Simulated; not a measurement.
# WF2: magnetic order and moments, part 2 of 2

This session on WF2 sets out to find which magnetic order is lowest, then follow the energy without spin against volume.

DFT PBE, scalar-relativistic, plane waves, PAW.

**6. V/V0 = 1.12, start: no spin polarisation**

The input, input.yaml:

```yaml
crystal:
  lattice:
    - [0.0, 2.7242656628, 2.7242656628]
    - [2.7242656628, 0.0, 2.7242656628]
    - [2.7242656628, 2.7242656628, 0.0]
  atoms:
    - { symbol: W, position: [0.0, 0.0, 0.0] }
    - { symbol: F, position: [0.25, 0.25, 0.25] }
    - { symbol: F, position: [0.75, 0.75, 0.75] }
basis:
  ecutwfc: 420
kpoints:
  mp_grid: { grid: [14, 14, 14] }
hamiltonian:
  xc: pbe
scf:
  occupations: { method: gaussian, width: 0.1 }
  lower_state_search: "off"
output:
  forces: true
  stress: true
  eigenvalues: true
  write_density: true
  write_potential: true
  elf: true
  volumetric_format: npy
```

Launch:

```bash
$ dft run input.yaml --threads 1 --pin off --max-ram 2560MiB --backend cpu --events-out ev --progress --plain --runs-dir out
```

The log of the run (excerpt; [...] marks lines left out):

```text
Warning: RAYON_NUM_THREADS=1 ignored (pool sized by the plan → 1); use --threads N
[...]
Pseudopotentials: kind: paw
Pseudopotential: W, paw, valence charge 14, recommended cutoff 420 eV (normal), W.paw
Pseudopotential: F, paw, valence charge 7, recommended cutoff 420 eV (normal), F.paw
Functional definition: PBE
[...]
Crystal: 3 atoms, lattice volume = 40.437 Å³
Basis set: ecut = 420 eV, 749 PW (Γ), exchange–correlation on 54×54×54 points (8 copies of the dense FFT grid, shifted against one another)
Bands: 18, of which v1, the nominal top of the filled ones, is band 14 counted from 1 (13 counted from 0)
Symmetry: 48 space group operations
Space group: Fm-3m (ITA 225), of the structure as read, at distance tolerance 3.4e-5 Å
k-points: 104 of 2744
[...]
SCF iter   1: F=—  HF=-11996.637751 eV  |F-HF|=—  |Δ(HF+E_count)|=         —  Δρ=1.51e-2  dr2=7.25e-2  ethr=1.77e-3  ⟨swp⟩=5.2  Hψ=7850  notcnv=0
[...]
SCF iter   7: F=-11996.625219 eV  HF=-11996.625219 eV  |F-HF|=9.71e-10  |Δ(HF+E_count)|=   4.19e-8  Δρ=2.86e-6  dr2=3.83e-9  ethr=3.57e-10  ⟨swp⟩=8.8  Hψ=12563  notcnv=0
[...]
SCF converged after 7 iterations
Free energy (F): -11996.625219 eV
[...]
E sigma→0 (E₀):  -11996.616926 eV
Entropy (-TS):   -0.016585 eV (-5.528 meV/atom)
Fermi energy:    12.146222 eV
[...]
--- Forces (eV/Å), atoms counted from 1 ---
  atom   1  W     -0.00000000     0.00000000     0.00000000
  atom   2  F     -0.00000000     0.00000000     0.00000000
  atom   3  F     -0.00000000     0.00000000    -0.00000000
[...]
--- Stress (GPa, compression-positive) ---
      -11.750171      -0.000000      -0.000000
        0.000000     -11.750171      -0.000000
        0.000000      -0.000000     -11.750171
  P = ⅓ Tr σ = -11.7502 GPa (-117.502 kbar)
--- Band table (eV; the first three rows and the last of 104) ---
  k-point 0: bands = ["-62.8996", "-27.1173", "-27.1173", "-27.1173", "-14.8486", "-13.9111", "2.7549", "2.7549", "2.7549", "4.9316", "4.9316", "4.9316", "10.6430", "11.4947", "11.4947", "14.1165", "14.1165", "14.1165"]
[...]
```

It took 4.7 s on 1 thread of Arm Neoverse V2, shared host; peak memory 0.34 GiB.

Axes a, b and c in the maps are those of this run's conventional cell (a, b, c = 5.449, 5.449, 5.449 Å).

Density in a lattice plane of the grid's cell (edges 5.45 and 5.45 Å, at 0.250 of the third edge), which holds F.

Ten even steps from ' ' (0.10 e/Å³) to '@' (13.99 e/Å³):
```
                                                
                                                
          ..::..                  ..::..        
        ::++**++::              ::++**++::      
        --##@@##--              --##@@##--      
        ::++**++::              ::++**++::      
          ..::..                  ..::..        
                                                
                                                
                                                
                                                
                                                
          ..::..                  ..::..        
        ::++**++::              ::++**++::      
        --##@@##--              --##@@##--      
        ::++**++::              ::++**++::      
          ..::..                  ..::..        
                                                
                                                
                                                
```
Columns run along the first of these edges and rows up along the second, over one cell in 24 and 20 even steps from the bottom left corner. Atoms in the plane (fractional): F at (0.25, 0.25), F at (0.75, 0.75), F at (0.25, 0.75), F at (0.75, 0.25).

ELF in the same plane.

Ten even steps from ' ' (0.03) to '@' (0.80):
```
**==::  ....::....  ::==**==::  ....::....  ::==
::....::++######++::....::....::++######++::....
    ::**@@@@@@@@@@**::      ::**@@@@@@@@@@**::  
    ==%%@@@@##@@@@%%==      ==%%@@@@%%@@@@%%==  
  ..++@@@@##++##@@@@++..  ..++@@@@##++##@@@@++..
    ==%%@@@@%%@@@@%%==      ==%%@@@@##@@@@%%==  
    ::**@@@@@@@@@@**::      ::**@@@@@@@@@@**::  
::....::++######++::....::....::++######++::....
**==::  ....::....  ::==**==::  ....::....  ::==
%%##--..          ..--##%%##--..          ..--##
**==::  ....::....  ::==**==::  ....::....  ::==
::....::++######++::....::....::++######++::....
    ::**@@@@@@@@@@**::      ::**@@@@@@@@@@**::  
    ==%%@@@@%%@@@@%%==      ==%%@@@@##@@@@%%==  
  ..++@@@@##++##@@@@++..  ..++@@@@##++##@@@@++..
    ==%%@@@@##@@@@%%==      ==%%@@@@%%@@@@%%==  
    ::**@@@@@@@@@@**::      ::**@@@@@@@@@@**::  
::....::++######++::....::....::++######++::....
**==::  ....::....  ::==**==::  ....::....  ::==
%%##--..          ..--##%%##--..          ..--##
```
Columns run along the first of these edges and rows up along the second, over one cell in 24 and 20 even steps from the bottom left corner. Atoms in the plane (fractional): F at (0.25, 0.25), F at (0.75, 0.75), F at (0.25, 0.75), F at (0.75, 0.25).

Both are smooth fields of the valence electrons: close to the nuclei they are not physical.

Outside the cores ELF peaks at 0.83 in the shell around F, 0.7 Å from F.

Result: -3998.8723 eV/atom at zero smearing, pressure -11.75 GPa and no gap on the mesh.

**7. V/V0 = 1.2, start: no spin polarisation**

input.yaml, as its differences from that of step 6:

```diff
@@ -2,5 +2,5 @@
   lattice:
-    - [0.0, 2.7242656628, 2.7242656628]
-    - [2.7242656628, 0.0, 2.7242656628]
-    - [2.7242656628, 2.7242656628, 0.0]
+    - [0.0, 2.7876432737, 2.7876432737]
+    - [2.7876432737, 0.0, 2.7876432737]
+    - [2.7876432737, 2.7876432737, 0.0]
   atoms:
@@ -22,5 +22 @@
   eigenvalues: true
-  write_density: true
-  write_potential: true
-  elf: true
-  volumetric_format: npy
```

Launch:

```bash
$ dft run input.yaml --threads 1 --pin off --max-ram 2560MiB --backend cpu --events-out ev --progress --plain --runs-dir out
```

The log of the run (excerpt; [...] marks lines left out):

```text
Warning: RAYON_NUM_THREADS=1 ignored (pool sized by the plan → 1); use --threads N
[...]
[... 4 set-up lines as earlier in the session ...]
[...]
Crystal: 3 atoms, lattice volume = 43.325 Å³
Basis set: ecut = 420 eV, 869 PW (Γ), exchange–correlation on 54×54×54 points (8 copies of the dense FFT grid, shifted against one another)
Bands: 18, of which v1, the nominal top of the filled ones, is band 14 counted from 1 (13 counted from 0)
[... 1 set-up line as earlier in the session ...]
Space group: Fm-3m (ITA 225), of the structure as read, at distance tolerance 3.5e-5 Å
k-points: 104 of 2744
[...]
SCF iter   1: F=—  HF=-11996.380728 eV  |F-HF|=—  |Δ(HF+E_count)|=         —  Δρ=1.36e-2  dr2=5.93e-2  ethr=1.77e-3  ⟨swp⟩=5.2  Hψ=8106  notcnv=0
[...]
SCF iter   6: F=-11996.371818 eV  HF=-11996.371818 eV  |F-HF|=3.00e-8  |Δ(HF+E_count)|=   2.13e-7  Δρ=9.81e-6  dr2=4.99e-8  ethr=3.57e-10  ⟨swp⟩=5.8  Hψ=8102  notcnv=0
[...]
SCF converged after 6 iterations
Free energy (F): -11996.371818 eV
[...]
E sigma→0 (E₀):  -11996.360937 eV
Entropy (-TS):   -0.021762 eV (-7.254 meV/atom)
Fermi energy:    10.911930 eV
[...]
--- Forces (eV/Å), atoms counted from 1 ---
  atom   1  W     -0.00000000     0.00000000     0.00000000
  atom   2  F     -0.00000000    -0.00000000    -0.00000000
  atom   3  F      0.00000000     0.00000000     0.00000000
[...]
--- Stress (GPa, compression-positive) ---
      -16.029592      -0.000000       0.000000
        0.000000     -16.029592       0.000000
       -0.000000       0.000000     -16.029592
  P = ⅓ Tr σ = -16.0296 GPa (-160.296 kbar)
--- Band table (eV; the first three rows and the last of 104) ---
  k-point 0: bands = ["-64.1355", "-28.3327", "-28.3327", "-28.3327", "-15.4515", "-14.6593", "2.1885", "2.1885", "2.1885", "4.1468", "4.1468", "4.1468", "9.3916", "10.3649", "10.3649", "12.6709", "12.6709", "12.6709"]
[...]
```

Run time: 3.4 s. Hardware: 1 thread of Arm Neoverse V2, shared host; peak memory 0.34 GiB.

Read-out: -3998.7870 eV/atom at zero smearing, pressure -16.03 GPa and no gap on the mesh.

**8. V/V0 = 1.3, start: no spin polarisation**

input.yaml, as its differences from that of step 7:

```diff
@@ -2,5 +2,5 @@
   lattice:
-    - [0.0, 2.7876432737, 2.7876432737]
-    - [2.7876432737, 0.0, 2.7876432737]
-    - [2.7876432737, 2.7876432737, 0.0]
+    - [0.0, 2.8630212164, 2.8630212164]
+    - [2.8630212164, 0.0, 2.8630212164]
+    - [2.8630212164, 2.8630212164, 0.0]
   atoms:
```

Launch:

```bash
$ dft run input.yaml --threads 1 --pin off --max-ram 2560MiB --backend cpu --events-out ev --progress --plain --runs-dir out
```

The log of the run (excerpt; [...] marks lines left out):

```text
Warning: RAYON_NUM_THREADS=1 ignored (pool sized by the plan → 1); use --threads N
[...]
[... 4 set-up lines as earlier in the session ...]
[...]
Crystal: 3 atoms, lattice volume = 46.936 Å³
Basis set: ecut = 420 eV, 941 PW (Γ), exchange–correlation on 60×60×60 points (8 copies of the dense FFT grid, shifted against one another)
Bands: 18, of which v1, the nominal top of the filled ones, is band 14 counted from 1 (13 counted from 0)
[... 1 set-up line as earlier in the session ...]
Space group: Fm-3m (ITA 225), of the structure as read, at distance tolerance 3.6e-5 Å
k-points: 104 of 2744
[...]
SCF iter   1: F=—  HF=-11995.975767 eV  |F-HF|=—  |Δ(HF+E_count)|=         —  Δρ=1.14e-2  dr2=3.64e-2  ethr=1.77e-3  ⟨swp⟩=5.3  Hψ=8009  notcnv=0
[...]
SCF iter   7: F=-11995.972251 eV  HF=-11995.972251 eV  |F-HF|=2.66e-10  |Δ(HF+E_count)|=   9.51e-9  Δρ=1.70e-6  dr2=1.57e-9  ethr=9.52e-11  ⟨swp⟩=2.0  Hψ=6413  notcnv=0
[...]
SCF converged after 7 iterations
Free energy (F): -11995.972251 eV
[...]
E sigma→0 (E₀):  -11995.957719 eV
Entropy (-TS):   -0.029064 eV (-9.688 meV/atom)
Fermi energy:    9.574810 eV
[...]
--- Forces (eV/Å), atoms counted from 1 ---
  atom   1  W     -0.00000000     0.00000000    -0.00000000
  atom   2  F      0.00000000    -0.00000000    -0.00000000
  atom   3  F      0.00000000    -0.00000000    -0.00000000
[...]
--- Stress (GPa, compression-positive) ---
      -19.107219       0.000000       0.000000
        0.000000     -19.107219      -0.000000
        0.000000       0.000000     -19.107219
  P = ⅓ Tr σ = -19.1072 GPa (-191.072 kbar)
--- Band table (eV; the first three rows and the last of 104) ---
  k-point 0: bands = ["-65.4748", "-29.6538", "-29.6538", "-29.6538", "-16.1045", "-15.4575", "1.5809", "1.5809", "1.5809", "3.3110", "3.3110", "3.3110", "8.0558", "9.1288", "9.1288", "11.1165", "11.1165", "11.1165"]
[...]
```

It took 4.3 s on 1 thread of Arm Neoverse V2, shared host; peak memory 0.35 GiB.

Result: -3998.6526 eV/atom at zero smearing, pressure -19.11 GPa and no gap on the mesh.

**9. What the volume changes**

The cell is scaled evenly at fixed fractional positions; V0 is the volume of the base cell. Start: no spin polarisation.

```tsv
V/V0	energy above the lowest (meV/atom)	pressure (GPa)
1.06	0.00	-6.9
1.12	43.3	-11.8
1.20	129	-16.0
1.30	263	-19.1
```

**10. Summary of results**

What follows sums up all 2 parts.

```
                                  quantity                                      value
                            magnetic state  non-magnetic from all starts in the table
lowest point, start “no spin polarisation”                                V/V0 = 1.06
```

**Reading.** No start in the table keeps a moment. For the start “no spin polarisation” the lowest point lies at V/V0 = 1.06, the smallest volume tried; all points are expanded cells, and the minimum lies below them. The runs treat W without spin-orbit coupling. 
